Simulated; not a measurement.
# MnCuO2: the cost of one run

Method: DFT LDA+U (U_eff = 4 eV on Cu d, Mn d), plane waves, PAW.

A COD entry behind a cell of this session may itself be a prediction, so a difference from it is no test against experiment.

2 further runs of the same task are left out: 2 that didn't finish.

**1. The starting structure**

The structure is monoclinic, space group C2/m (No. 12). Conventional cell: a = 5.530 Å, b = 2.884 Å, c = 5.898 Å, α = 90.00°, β = 104.60°, γ = 90.00°. Mn (site symmetry 2/m) is surrounded by 6 O at 1.79 to 2.24 Å. Around Cu (site symmetry 2/m) lie 2 O at 2.04 Å. Around O (site symmetry m) lie 3 Mn at 1.79 to 2.24 Å and 1 Cu at 2.04 Å.

Structure file:

```
CELL_PARAMETERS angstrom
1.27829 -1.44200 5.70755
1.27829 1.44200 5.70755
-2.97342 0.00000 11.41510
ATOMIC_POSITIONS crystal
Mn 0.00000 0.00000 0.00000
Cu 0.50000 0.50000 0.75000
O 0.41600 0.41600 0.65550
O 0.58400 0.58400 0.84450
Mn 0.00000 0.00000 0.50000
Cu 0.50000 0.50000 0.25000
O 0.41600 0.41600 0.15550
O 0.58400 0.58400 0.34450
```

**2. Ferromagnetic start, free, symmetry kept, no search**

Input file input.yaml:

```yaml
crystal:
  lattice:
    - [1.27829012, -1.44200013, 5.70755052]
    - [1.27829012, 1.44200013, 5.70755052]
    - [-2.97342026, 0.0, 11.41510104]
  atoms:
    - { symbol: Mn, position: [0.0, 0.0, 0.0], spin: 5.0 }
    - { symbol: Cu, position: [0.5, 0.5, 0.75], spin: 1.0 }
    - { symbol: O, position: [0.416, 0.416, 0.6555] }
    - { symbol: O, position: [0.584, 0.584, 0.8445] }
    - { symbol: Mn, position: [0.0, 0.0, 0.5], spin: 5.0 }
    - { symbol: Cu, position: [0.5, 0.5, 0.25], spin: 1.0 }
    - { symbol: O, position: [0.416, 0.416, 0.1555] }
    - { symbol: O, position: [0.584, 0.584, 0.3445] }
basis:
  ecutwfc: 420
  ecutrho_ratio: 4
kpoints:
  mp_grid: { grid: [7, 7, 4] }
hamiltonian:
  xc: lda
  hubbard:
    sites:
      - { site: 0, l: d, u_eff: 4.0 }
      - { site: 1, l: d, u_eff: 4.0 }
      - { site: 4, l: d, u_eff: 4.0 }
      - { site: 5, l: d, u_eff: 4.0 }
scf:
  occupations: { method: gaussian, width: 0.05 }
  lower_state_search: "off"
  max_iter: 150
output:
  forces: true
  stress: true
  eigenvalues: true
  populations: true
  hubbard:
    sites:
      - { site: 0, l: d }
      - { site: 1, l: d }
      - { site: 4, l: d }
      - { site: 5, l: d }
magnetization:
  spin_polarized: true
```

The run is started by

```
dft run input.yaml --threads 4 --pin off --max-ram 6144MiB --backend cpu --events-out ev --progress --plain --runs-dir out
```

What time and memory should one allow on 4 threads of Arm Neoverse V1, shared host?

About 25 s, with a peak of 0.91 GiB.
